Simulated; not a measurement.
# NiAgP: one candidate structure, part 2 of 3

Where does NiAgP go from the start given, matlockite type (P4/nmm, No. 129)?

DFT PBE, scalar-relativistic, plane waves, PAW. Earlier steps stand in the parts before.

**3. A loose first relaxation**

input.yaml reads:

```yaml
crystal:
  lattice:
    - [3.6478993507, 0.0, 0.0]
    - [0.0, 3.6478993507, 0.0]
    - [0.0, 0.0, 6.4198480025]
  atoms:
    - { symbol: Ni, position: [0.5, 0.0, 0.2055] }
    - { symbol: Ni, position: [0.0, 0.5, 0.7945] }
    - { symbol: Ag, position: [0.5, 0.0, 0.6485] }
    - { symbol: Ag, position: [0.0, 0.5, 0.3515] }
    - { symbol: P, position: [0.0, 0.0, 0.0] }
    - { symbol: P, position: [0.5, 0.5, 0.0] }
basis:
  ecutwfc: 420
kpoints:
  mp_grid: { grid: [6, 6, 4] }
hamiltonian:
  xc: pbe
scf:
  occupations: { method: gaussian, width: 0.1 }
  lower_state_search: "off"
output:
  forces: true
  stress: true
  eigenvalues: true
relax:
  adjacent_minimum: "off"
  f_tol: 0.04
  max_steps: 70
  cell: { stress_tol: 0.4 }
```

Launch:

```
$ dft run input.yaml --threads 1 --pin off --max-ram 2560MiB --backend cpu --events-out ev --progress --plain --runs-dir out
```

What it wrote:

```text
Warning: RAYON_NUM_THREADS=1 ignored (pool sized by the plan → 1); use --threads N
Engine: dft, aarch64-unknown-linux-gnu
Pseudopotentials: kind: paw
Pseudopotential: Ni, paw, valence charge 18, recommended cutoff 420 eV (normal), Ni.paw
Pseudopotential: Ag, paw, valence charge 19, recommended cutoff 420 eV (normal), Ag.paw
Pseudopotential: P, paw, valence charge 5, recommended cutoff 420 eV (normal), P.paw
Functional definition: PBE
  parameter kappa = 0.804
  parameter beta = 0.06672455060314922
  exchange = pbe_x(kappa = kappa, mu = beta*pi^2/3)
  correlation = pbe_c(beta = beta)
Crystal: 6 atoms, lattice volume = 85.430 Å³
Basis set: ecut = 420 eV, 1669 PW (Γ), exchange–correlation on 50×50×90 points (8 copies of the dense FFT grid, shifted against one another)
Bands: 51, of which v1, the nominal top of the filled ones, is band 42 counted from 1 (41 counted from 0)
Symmetry: 16 space group operations
Space group: P4/nmm (ITA 129), of the structure as read, at distance tolerance 4.4e-5 Å
k-points: 30 of 144
Non-local potential: Ni, projectors of the file, l = 0: 3, l = 1: 2, l = 2: 3, l = 3: 1
Non-local potential: Ag, projectors of the file, l = 0: 3, l = 1: 2, l = 2: 2, l = 3: 1
Non-local potential: P, projectors of the file, l = 0: 2, l = 1: 2, l = 2: 2
PAW form: soft (Blöchl's): semilocal exchange-correlation on the pseudo side does not see the compensation charge
PAW one-centre angular grid: Ni, 590 points (default); XC on 64 Gauss nodes
PAW one-centre angular grid: Ag, 590 points (default); XC on 64 Gauss nodes
PAW one-centre angular grid: P, 110 points (default); XC on 64 Gauss nodes
Initial density: superposition of atomic densities (neutral atoms: chi_scale 0, normalization atom), corrected by the library's trained network
Initial wavefunctions: pseudopotential atomic-orbital guess
Functional: x = pbe(κ = 0.804, μ = 0.2195149727645171), c = pbe(β = 0.06672455060314922)
SCF iter   1: F=—  HF=-28371.576482 eV  |F-HF|=—  |Δ(HF+E_count)|=         —  Δρ=5.30e-3  dr2=1.44e-2  ethr=1.77e-3  ⟨swp⟩=7.5  Hψ=6240  notcnv=0  defer=8
preconditioner: auto → Kerker (q_TF=auto, 2.721 Å⁻¹)  [metal: Δε(μ)=0.107 eV  Ē_g=8.369 eV  σ=0.100 eV  W_gap=0.49  n_scr=36 (ndim 8)  ℏωp=29.0 eV  f_vac=0.000  D(μ)=2.39/eV (n_scr^D=16)]
SCF iter   2: F=—  HF=-28371.576269 eV  |F-HF|=—  |Δ(HF+E_count)|=   2.13e-4  Δρ=2.16e-3  dr2=2.31e-3  ethr=1.71e-5  ⟨swp⟩=2.1  Hψ=2814  notcnv=0  defer=11
SCF iter   3: F=—  HF=-28371.576251 eV  |F-HF|=—  |Δ(HF+E_count)|=   1.79e-5  Δρ=1.01e-3  dr2=6.81e-4  ethr=2.75e-6  ⟨swp⟩=1.1  Hψ=1536  notcnv=0  defer=11
SCF iter   4: F=—  HF=-28371.576232 eV  |F-HF|=—  |Δ(HF+E_count)|=   1.97e-5  Δρ=1.69e-4  dr2=6.63e-5  ethr=8.11e-7  ⟨swp⟩=2.5  Hψ=2378  notcnv=0  defer=11
SCF iter   5: F=—  HF=-28371.576217 eV  |F-HF|=—  |Δ(HF+E_count)|=   1.49e-5  Δρ=6.38e-5  dr2=6.43e-6  ethr=7.89e-8  ⟨swp⟩=2.1  Hψ=1850  notcnv=0  defer=11
SCF iter   6: F=—  HF=-28371.576216 eV  |F-HF|=—  |Δ(HF+E_count)|=   9.30e-7  Δρ=3.06e-5  dr2=1.06e-6  ethr=7.65e-9  ⟨swp⟩=2.2  Hψ=2263  notcnv=0  defer=11
SCF iter   7: F=—  HF=-28371.576216 eV  |F-HF|=—  |Δ(HF+E_count)|=   1.48e-7  Δρ=7.83e-6  dr2=1.73e-7  ethr=1.26e-9  ⟨swp⟩=2.3  Hψ=2105  notcnv=0  defer=11
SCF iter   8: F=-28371.576216 eV  HF=-28371.576216 eV  |F-HF|=9.84e-9  |Δ(HF+E_count)|=   2.12e-8  Δρ=3.67e-6  dr2=1.40e-8  ethr=1.19e-10  ⟨swp⟩=9.6  Hψ=6693  notcnv=0
SCF 1 converged in 8 iterations: F = -28371.576216 eV  dr2 = 1.40e-8
relax step   1: F+E_penalty+E_count = -28371.57621568 eV  Δ(F+E_penalty+E_count) = +0.000e0 eV  max|allowed force component| = 1.443e0 eV/Å  Δτ_max = 0.0000 Å  P = +5.480 GPa  Ω = 85.430 Å³  (8 SCF iters, dr2 threshold 1.00e-7 eV, accepted)
Crystal: 6 atoms, lattice volume = 87.152 Å³
Basis set: ecut = 420 eV, 1749 PW (Γ), exchange–correlation on 50×50×90 points (8 copies of the dense FFT grid, shifted against one another)
Initial density: handed on by an earlier stage of this run
Initial wavefunctions: those handed on with the density
iter 1 solved again at ethr=9.44e-5 eV; its pass at ethr=3.10e-3 eV (dr2=7.93e-2 eV) is discarded
SCF iter   1: F=—  HF=-28371.987116 eV  |F-HF|=—  |Δ(HF+E_count)|=         —  Δρ=1.06e-2  dr2=7.99e-2  ethr=9.44e-5  ⟨swp⟩=1.6  Hψ=7769  notcnv=0
preconditioner: auto → Kerker (q_TF=auto, 2.712 Å⁻¹)  [metal: Δε(μ)=0.120 eV  Ē_g=8.244 eV  σ=0.100 eV  W_gap=0.48  n_scr=36 (ndim 8)  ℏωp=28.7 eV  f_vac=0.000  D(μ)=2.71/eV (n_scr^D=16)]
SCF iter   2: F=—  HF=-28371.978624 eV  |F-HF|=—  |Δ(HF+E_count)|=   8.49e-3  Δρ=4.76e-3  dr2=2.09e-2  ethr=9.44e-5  ⟨swp⟩=1.2  Hψ=1539  notcnv=0
SCF iter   3: F=—  HF=-28371.976142 eV  |F-HF|=—  |Δ(HF+E_count)|=   2.48e-3  Δρ=1.50e-3  dr2=4.37e-3  ethr=2.49e-5  ⟨swp⟩=2.0  Hψ=1873  notcnv=0
SCF iter   4: F=—  HF=-28371.975818 eV  |F-HF|=—  |Δ(HF+E_count)|=   3.25e-4  Δρ=6.35e-4  dr2=9.02e-4  ethr=5.20e-6  ⟨swp⟩=1.6  Hψ=1576  notcnv=0
SCF iter   5: F=—  HF=-28371.975688 eV  |F-HF|=—  |Δ(HF+E_count)|=   1.30e-4  Δρ=1.81e-4  dr2=9.48e-5  ethr=1.07e-6  ⟨swp⟩=2.3  Hψ=2083  notcnv=0
SCF iter   6: F=—  HF=-28371.975669 eV  |F-HF|=—  |Δ(HF+E_count)|=   1.85e-5  Δρ=8.12e-5  dr2=9.10e-6  ethr=1.13e-7  ⟨swp⟩=2.2  Hψ=2245  notcnv=0
SCF iter   7: F=—  HF=-28371.975667 eV  |F-HF|=—  |Δ(HF+E_count)|=   1.97e-6  Δρ=2.73e-5  dr2=7.09e-7  ethr=1.08e-8  ⟨swp⟩=2.0  Hψ=2401  notcnv=0
SCF iter   8: F=-28371.975667 eV  HF=-28371.975667 eV  |F-HF|=1.60e-9  |Δ(HF+E_count)|=   5.85e-8  Δρ=5.58e-6  dr2=2.69e-8  ethr=7.14e-10  ⟨swp⟩=7.5  Hψ=6314  notcnv=0
SCF 2 converged in 8 iterations: F = -28371.975667 eV  dr2 = 2.69e-8
relax step   2: F+E_penalty+E_count = -28371.97566716 eV  Δ(F+E_penalty+E_count) = -3.995e-1 eV  max|allowed force component| = 3.643e-1 eV/Å  Δτ_max = 0.1961 Å  P = +1.547 GPa  Ω = 87.152 Å³  energy of the carried Pulay correction = -6.324e-4 eV  (8 SCF iters, dr2 threshold 6.00e-7 eV, accepted)
Crystal: 6 atoms, lattice volume = 88.698 Å³
Basis set: ecut = 420 eV, 1735 PW (Γ), exchange–correlation on 50×50×90 points (8 copies of the dense FFT grid, shifted against one another)
iter 1 solved again at ethr=8.26e-5 eV; its pass at ethr=3.10e-3 eV (dr2=6.94e-2 eV) is discarded
SCF iter   1: F=—  HF=-28372.061063 eV  |F-HF|=—  |Δ(HF+E_count)|=         —  Δρ=8.79e-3  dr2=6.78e-2  ethr=8.26e-5  ⟨swp⟩=2.1  Hψ=8125  notcnv=0
preconditioner: auto → Kerker (q_TF=auto, 2.704 Å⁻¹)  [metal: Δε(μ)=0.017 eV  Ē_g=8.156 eV  σ=0.100 eV  W_gap=0.09  n_scr=36 (ndim 8)  ℏωp=28.4 eV  f_vac=0.000  D(μ)=3.09/eV (n_scr^D=20)]
SCF iter   2: F=—  HF=-28372.054710 eV  |F-HF|=—  |Δ(HF+E_count)|=   6.35e-3  Δρ=3.51e-3  dr2=1.55e-2  ethr=8.07e-5  ⟨swp⟩=1.1  Hψ=1532  notcnv=0
SCF iter   3: F=—  HF=-28372.052614 eV  |F-HF|=—  |Δ(HF+E_count)|=   2.10e-3  Δρ=9.72e-4  dr2=2.24e-3  ethr=1.84e-5  ⟨swp⟩=1.6  Hψ=1758  notcnv=0
SCF iter   4: F=—  HF=-28372.052428 eV  |F-HF|=—  |Δ(HF+E_count)|=   1.86e-4  Δρ=4.37e-4  dr2=4.03e-4  ethr=2.66e-6  ⟨swp⟩=2.1  Hψ=1789  notcnv=0
SCF iter   5: F=—  HF=-28372.052331 eV  |F-HF|=—  |Δ(HF+E_count)|=   9.70e-5  Δρ=1.71e-4  dr2=5.26e-5  ethr=4.80e-7  ⟨swp⟩=2.3  Hψ=2112  notcnv=0
SCF iter   6: F=—  HF=-28372.052322 eV  |F-HF|=—  |Δ(HF+E_count)|=   8.85e-6  Δρ=6.16e-5  dr2=8.04e-6  ethr=6.26e-8  ⟨swp⟩=2.1  Hψ=2220  notcnv=0
SCF iter   7: F=-28372.052320 eV  HF=-28372.052321 eV  |F-HF|=2.91e-7  |Δ(HF+E_count)|=   1.55e-6  Δρ=1.71e-5  dr2=4.68e-7  ethr=7.14e-10  ⟨swp⟩=6.2  Hψ=7415  notcnv=0
SCF 3 converged in 7 iterations: F = -28372.052320 eV  dr2 = 4.68e-7
relax step   3: F+E_penalty+E_count = -28372.05232024 eV  Δ(F+E_penalty+E_count) = -7.665e-2 eV  max|allowed force component| = 2.363e-1 eV/Å  Δτ_max = 0.0854 Å  P = -0.053 GPa  Ω = 88.698 Å³  energy of the carried Pulay correction = -1.190e-3 eV  (7 SCF iters, dr2 threshold 6.00e-7 eV, accepted)
[... 12 lines left out ...]
relax step   4: F+E_penalty+E_count = -28372.06829984 eV  Δ(F+E_penalty+E_count) = -1.598e-2 eV  max|allowed force component| = 1.108e-1 eV/Å  Δτ_max = 0.0219 Å  P = -0.707 GPa  Ω = 89.569 Å³  energy of the carried Pulay correction = -1.499e-3 eV  (7 SCF iters, dr2 threshold 6.00e-7 eV, accepted)
[... 10 lines left out ...]
relax step   5: F+E_penalty+E_count = -28372.06831815 eV  Δ(F+E_penalty+E_count) = -1.831e-5 eV  max|allowed force component| = 9.146e-2 eV/Å  Δτ_max = 0.0052 Å  P = +1.068 GPa  Ω = 88.274 Å³  energy of the carried Pulay correction = -1.038e-3 eV  (6 SCF iters, dr2 threshold 6.00e-7 eV, rejected (line search))
[... 13 lines left out ...]
relax step   6: F+E_penalty+E_count = -28372.07151049 eV  Δ(F+E_penalty+E_count) = -3.211e-3 eV  max|allowed force component| = 5.503e-3 eV/Å  Δτ_max = 0.0067 Å  P = -0.051 GPa  Ω = 89.099 Å³  energy of the carried Pulay correction = -1.333e-3 eV  (8 SCF iters, accepted)
Basis set: ecut = 420 eV, 1751 PW (Γ), exchange–correlation on 50×50×96 points (8 copies of the dense FFT grid, shifted against one another)
Initial wavefunctions: pseudopotential atomic-orbital guess (no wavefunctions were taken with the density)
iter 1 solved again at ethr=1.57e-6 eV; its pass at ethr=3.10e-3 eV (dr2=1.32e-3 eV) is discarded
SCF iter   1: F=—  HF=-28372.072023 eV  |F-HF|=—  |Δ(HF+E_count)|=         —  Δρ=6.66e-4  dr2=1.08e-5  ethr=1.57e-6  ⟨swp⟩=3.0  Hψ=9645  notcnv=0
preconditioner: auto → Kerker (q_TF=auto, 2.702 Å⁻¹)  [metal: Δε(μ)=0.009 eV  Ē_g=8.161 eV  σ=0.100 eV  W_gap=0.05  n_scr=36 (ndim 8)  ℏωp=28.4 eV  f_vac=0.000  D(μ)=2.82/eV (n_scr^D=16)]
SCF iter   2: F=—  HF=-28372.073137 eV  |F-HF|=—  |Δ(HF+E_count)|=   1.11e-3  Δρ=3.43e-4  dr2=3.93e-6  ethr=1.28e-8  ⟨swp⟩=2.1  Hψ=2370  notcnv=0
SCF iter   3: F=—  HF=-28372.073518 eV  |F-HF|=—  |Δ(HF+E_count)|=   3.81e-4  Δρ=2.24e-5  dr2=1.30e-7  ethr=4.68e-9  ⟨swp⟩=2.1  Hψ=2159  notcnv=0
SCF iter   4: F=—  HF=-28372.073519 eV  |F-HF|=—  |Δ(HF+E_count)|=   6.32e-7  Δρ=2.33e-6  dr2=1.17e-9  ethr=1.55e-10  ⟨swp⟩=2.1  Hψ=2719  notcnv=0
iter 5 did not close the SCF: its close was put off for the readings that it lacked (scf_convergence_deferred on its scf_iter line)
SCF iter   5: F=-28372.073519 eV  HF=-28372.073519 eV  |F-HF|=4.98e-9  |Δ(HF+E_count)|=   1.27e-9  Δρ=2.08e-6  dr2=1.60e-9  ethr=1.40e-12  ⟨swp⟩=2.8  Hψ=2850  notcnv=0
SCF iter   6: F=-28372.073519 eV  HF=-28372.073519 eV  |F-HF|=4.37e-11  |Δ(HF+E_count)|=   5.89e-9  Δρ=2.51e-7  dr2=4.61e-11  ethr=1.40e-12  ⟨swp⟩=5.1  Hψ=5545  notcnv=0
SCF 7 converged in 6 iterations: F = -28372.073519 eV  dr2 = 4.61e-11
relax step   7: F+E_penalty+E_count = -28372.07351877 eV  Δ(F+E_penalty+E_count) = -2.008e-3 eV  max|allowed force component| = 5.463e-3 eV/Å  Δτ_max = 0.0000 Å  P = -0.019 GPa  Ω = 89.099 Å³  stress off target by 2.15e-1 GPa  SCF on the basis re-selected at this cell (its energy is not comparable with the rows above)  (6 SCF iters)
basis re-selected at this cell: Δ(F+E_penalty+E_count) = -2.008e-3 eV, ΔP = +0.032 GPa vs the last step (what re-selecting the basis moved, of the pressure what is left beyond the Pulay correction that the steps carried, after the strain that the cell walked since its last selection, with what the two solves' SCF thresholds leave and, on support functions, any second-order correction that the steps lacked; it is no measure of the basis error at this ecutwfc). The dense FFT grid was sized anew with the basis: this SCF ran on 25×25×48 points, the steps before it on 25×25×45, so part of this shift can come from that change (see relax.cell in the input reference). This SCF's stress stands 2.15e-1 GPa from its target on what of the cell is left free (relax.cell.stress_tol is 4.00e-1 GPa) and its largest allowed force component is 5.46e-3 eV/Å (relax.f_tol is 4.00e-2 eV/Å): within both
SCF converged after 6 iterations
Free energy (F): -28372.073519 eV
Harris-Foulkes:  -28372.073519 eV  (|F-HF|=4.37e-11)
Internal energy: -28372.059415 eV  (E = F + TS)
E sigma→0 (E₀):  -28372.066467 eV
Entropy (-TS):   -0.014104 eV (-2.351 meV/atom)
Fermi energy:    14.700104 eV
--- Per-component energies (eV) ---
  E_band       = -1203.486793
  E_kinetic    = 1767.309444
  E_local      = -13779.554683  (includes V_loc(G=0)·N_el)
  E_nonlocal   = 1503.060135
  E_hartree    = 6008.347048
  E_xc         = -663.683895
  E_vxc        = -811.965049  (∫ρ·V_xc dr)
  E_paw        = -12207.676527  (= ΣΔE_a)
  E_vpaw       = -1899.032297  (= ΣTr[D̂ρ^β])
  E_aug_tail   = 0.001718  (compensation charges beyond the density's cutoff)
  E_ewald      = -10999.862656
  E_smearing   = -0.014104  (= −TS)
  E_closure    = -0.000000  (closes the sum)
  Σ components = -28372.073519   (vs F -28372.073519, Δ=0.00e0)
--- Forces (eV/Å), atoms counted from 1 ---
  atom   1  Ni     0.00000000     0.00000000    -0.00347798
  atom   2  Ni     0.00000000     0.00000000     0.00347798
  atom   3  Ag    -0.00000000     0.00000000     0.00546264
  atom   4  Ag    -0.00000000     0.00000000    -0.00546264
  atom   5  P      0.00000000     0.00000000     0.00000000
  atom   6  P      0.00000000     0.00000000     0.00000000
  max |Σ_I F_I| component: 8.67e-19 eV/Å
--- Stress (GPa, compression-positive) ---
       -0.136582       0.000000       0.000000
        0.000000      -0.136582       0.000000
        0.000000       0.000000       0.215164
  P = ⅓ Tr σ = -0.0193 GPa (-0.193 kbar)
--- Band table (eV; the first three rows and the last of 30) ---
  k-point 0: bands = ["-88.9827", "-88.9826", "-77.1391", "-77.1291", "-49.4187", "-49.4187", "-49.4183", "-49.4183", "-49.3585", "-49.3576", "-40.6377", "-40.6377", "-40.6251", "-40.6000", "-40.5867", "-40.5867", "-0.5256", "7.0229", "7.2885", "8.4181", "8.4181", "8.8034", "9.4147", "9.5826", "9.9654", "10.1411", "10.3929", "10.3929", "10.6710", "10.6710", "10.9569", "11.2123", "11.4684", "11.9673", "12.0652", "12.0652", "12.3637", "12.4678", "12.7324", "13.8054", "13.8054", "14.0241", "16.1832", "17.9247", "18.2208", "19.0952", "19.0952", "19.6113", "19.9885", "19.9885", "21.2824"]
  k-point 1: bands = ["-88.9827", "-88.9826", "-77.1391", "-77.1291", "-49.4187", "-49.4187", "-49.4183", "-49.4183", "-49.3585", "-49.3576", "-40.6377", "-40.6377", "-40.6251", "-40.6000", "-40.5866", "-40.5866", "-0.5178", "6.9305", "7.0425", "8.4313", "8.4313", "9.3346", "9.3378", "9.4831", "9.9711", "10.3458", "10.3458", "10.4961", "10.6884", "10.6884", "11.0669", "11.1907", "11.3449", "11.8349", "12.0033", "12.0033", "12.4122", "12.5918", "12.7002", "14.0057", "14.0057", "14.0220", "15.4034", "17.3158", "17.9236", "18.7094", "18.7094", "19.4955", "19.4955", "21.5999", "21.9283"]
  k-point 2: bands = ["-88.9827", "-88.9826", "-77.1391", "-77.1291", "-49.4187", "-49.4187", "-49.4183", "-49.4183", "-49.3586", "-49.3576", "-40.6377", "-40.6377", "-40.6251", "-40.6000", "-40.5866", "-40.5866", "-0.5099", "6.6862", "7.0629", "8.4449", "8.4449", "9.1814", "9.4596", "9.8332", "9.9768", "10.3005", "10.3005", "10.7045", "10.7045", "10.9449", "11.0383", "11.1697", "11.3355", "11.6170", "11.9489", "11.9489", "12.4747", "12.6532", "12.8712", "14.0199", "14.2152", "14.2152", "14.3435", "17.1347", "17.9225", "18.2368", "18.2368", "19.4321", "19.4321", "21.9286", "23.2883"]
  k-point 29: bands = ["-88.9827", "-88.9827", "-77.1338", "-77.1338", "-49.4197", "-49.4197", "-49.4192", "-49.4192", "-49.3580", "-49.3580", "-40.6484", "-40.6484", "-40.6119", "-40.6119", "-40.5844", "-40.5844", "3.2540", "3.2540", "6.2039", "6.2039", "9.3695", "9.3695", "9.6603", "9.6603", "10.3237", "10.3237", "10.7146", "10.7146", "11.0331", "11.0331", "11.1403", "11.1403", "12.1402", "12.1402", "12.2354", "12.2354", "12.2493", "12.2493", "12.6578", "12.6578", "13.3280", "13.3280", "16.3603", "16.3603", "18.2114", "18.2114", "19.5685", "19.5685", "20.1617", "20.1617", "20.4070"]
--- Relaxed structure (6 steps of the walk, 5 accepted, 1 SCFs on fresh bases) ---
  F+E_penalty+E_count = -28372.07351877 eV   max|allowed force component| = 5.463e-3 eV/Å   (the final SCF, on the basis selected at the relaxed cell)
  cell:  # Å, volume = 89.0986 Å³
    - [3.616521080033739, 0.0, 0.0]
    - [-1.595192819669488e-34, 3.616521080033739, 0.0]
    - [0.0, 0.0, 6.812222485961068]
  atoms:
    - { symbol: Ni, position: [0.5, -1.1191564936988874e-34, 0.19498063675503302] }
    - { symbol: Ni, position: [-5.9546274867443264e-34, 0.5, 0.805019363244967] }
    - { symbol: Ag, position: [0.5, 2.3290554058057925e-34, 0.6023967396057025] }
    - { symbol: Ag, position: [1.6252517090926963e-33, 0.5, 0.3976032603942976] }
    - { symbol: P, position: [-1.1300180862053015e-33, -1.3996330596873064e-34, 2.999961905075082e-35] }
    - { symbol: P, position: [0.5, 0.5, -2.999961905075082e-35] }
```

Run time: 70 s. Hardware: 1 thread of Arm Neoverse V2, shared host; peak memory 0.42 GiB.

Step by step:

| step | E - E(step 1) (eV/cell) | largest force component (eV/Å) | pressure (GPa) | volume (Å³) |
| --- | --- | --- | --- | --- |
| 1 | 0.0000 | 1.4425 | 5.48 | 85.43 |
| 2 | -0.3995 | 0.3643 | 1.55 | 87.15 |
| 3 | -0.4761 | 0.2363 | -0.05 | 88.70 |
| 4 | -0.4921 | 0.1108 | -0.71 | 89.57 |
| 5 | -0.4921 | 0.0915 | 1.07 | 88.27 |
| 6 | -0.4953 | 0.0055 | -0.05 | 89.10 |
| 7 | -0.4973 | 0.0055 | -0.02 | 89.10 |

Step 1 is the start. Step 7 repeats the geometry before it on a plane-wave basis chosen anew for that cell, so its energy need not be comparable with the rows above. Step 5 was tried and not accepted.

|  | before | after | change |
| --- | --- | --- | --- |
| a (Å) | 3.648 | 3.617 | -0.9 % |
| b (Å) | 3.648 | 3.617 | -0.9 % |
| c (Å) | 6.420 | 6.812 | +6.1 % |
| volume (Å³/atom) | 14.24 | 14.85 | +4.3 % |
| shortest distance (Å) | 2.251 | 2.244 | -0.3 % |
| space group (0.01 Å) | P4/nmm | P4/nmm | same |

The run keeps the 16 symmetry operations of the start, so it could not have lowered the symmetry.

(Continued in part 3 of 3.)
